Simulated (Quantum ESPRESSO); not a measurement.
A calculation with Quantum ESPRESSO 7.5 of IrRu (ASE script, structure typed inline):

File run.py:

```python
import numpy as np
from ase.calculators.espresso import Espresso, EspressoProfile
from ase import Atoms

atoms = Atoms(['Ru', 'Ir'],
              cell=[[2.75768628, 0.0, 0.0], [0.0, 2.75768628, 0.0], [0.0, 0.0, 3.89973641]],
              scaled_positions=[[0.0, 0.0, 0.0], [0.5, 0.5, 0.5]],
              pbc=True)

input_data = {
    'control': {'calculation': 'scf', 'prefix': 'pwscf', 'outdir': './tmp', 'tprnfor': True, 'tstress': True, 'disk_io': 'nowf'},
    'system': {'ecutwfc': 60.0, 'ecutrho': 440.0, 'nbnd': 23, 'occupations': 'smearing', 'smearing': 'fd', 'degauss': 0.00367493},
    'electrons': {'conv_thr': 4e-10, 'electron_maxstep': 120, 'mixing_beta': 0.5},
}
pseudopotentials = {'Ru': 'Ru_ONCV_PBE-1.0.oncvpsp.upf', 'Ir': 'Ir_pbe_v1.2.uspp.F.UPF'}
profile = EspressoProfile(command='pw.x', pseudo_dir='pseudo')
dft = Espresso(profile=profile, input_data=input_data, pseudopotentials=pseudopotentials, kpts=(10, 10, 7), koffset=(0, 0, 0))
atoms.calc = dft

print(f'energy {atoms.get_potential_energy():.8f} eV')
print('forces (eV/A)')
print(np.round(atoms.get_forces(), 6))
print('stress (eV/A^3, Voigt)')
print(np.round(atoms.get_stress(), 8))
print(f'Fermi level {dft.get_fermi_level():.4f} eV')
```

Potentials or basis: SSSP 1.3 efficiency PBE.

The run is started by

```bash
$ OMP_NUM_THREADS=1 python run.py
```

The cell was built by a generator and needn't be a form met in nature.

Q: Write the same calculation in another form: native input, structure typed inline.

A: As run:

File pw.in:

```
&CONTROL
  calculation = 'scf'
  prefix = 'pwscf'
  outdir = './tmp'
  pseudo_dir = './pseudo'
  tprnfor = .true.
  tstress = .true.
  disk_io = 'low'
/
&SYSTEM
  ibrav = 0
  nat = 2
  ntyp = 2
  ecutwfc = 60
  ecutrho = 440
  nbnd = 23
  occupations = 'smearing'
  smearing = 'fd'
  degauss = 0.00367493
/
&ELECTRONS
  conv_thr = 4d-10
  electron_maxstep = 120
  mixing_beta = 0.5
/
ATOMIC_SPECIES
Ru   101.0700 Ru_ONCV_PBE-1.0.oncvpsp.upf
Ir   192.2170 Ir_pbe_v1.2.uspp.F.UPF
CELL_PARAMETERS angstrom
   2.7576862800    0.0000000000    0.0000000000
   0.0000000000    2.7576862800    0.0000000000
   0.0000000000    0.0000000000    3.8997364100
ATOMIC_POSITIONS crystal
Ru     0.0000000000    0.0000000000    0.0000000000
Ir     0.5000000000    0.5000000000    0.5000000000
K_POINTS automatic
10 10 7 0 0 0
```

The input pp_density.in:

```
&INPUTPP
  prefix = 'pwscf'
  outdir = './tmp'
  filplot = 'density.dat'
  plot_num = 0
/
&PLOT
  nfile = 1
  filepp(1) = 'density.dat'
  iflag = 3
  output_format = 6
  fileout = 'density.cube'
/
```

The input pp_potential.in:

```
&INPUTPP
  prefix = 'pwscf'
  outdir = './tmp'
  filplot = 'potential.dat'
  plot_num = 11
/
&PLOT
  nfile = 1
  filepp(1) = 'potential.dat'
  iflag = 3
  output_format = 6
  fileout = 'potential.cube'
/
```

Potentials or basis: SSSP 1.3 efficiency PBE.

The run is started by

```sh
$ OMP_NUM_THREADS=1 pw.x -in pw.in > pw.out
$ OMP_NUM_THREADS=1 pp.x -in pp_density.in > pp_density.out
$ OMP_NUM_THREADS=1 pp.x -in pp_potential.in > pp_potential.out
```

Both were run:

|  | ASE script, structure typed inline | native input, structure typed inline |
| --- | --- | --- |
| Pressure | -14.5 GPa | -14.5 GPa |
| Band gap on the k mesh | none (metal or under the smearing width) | none (metal or under the smearing width) |

Keys that steer only the numerical path or the files written may differ.

Timing: two timed runs behind this (PBE single point; inputs of 2 atoms) needed 34 s of wall time each, on one thread of Intel Xeon Platinum 8488C (Sapphire Rapids). The hosts were shared with other jobs.
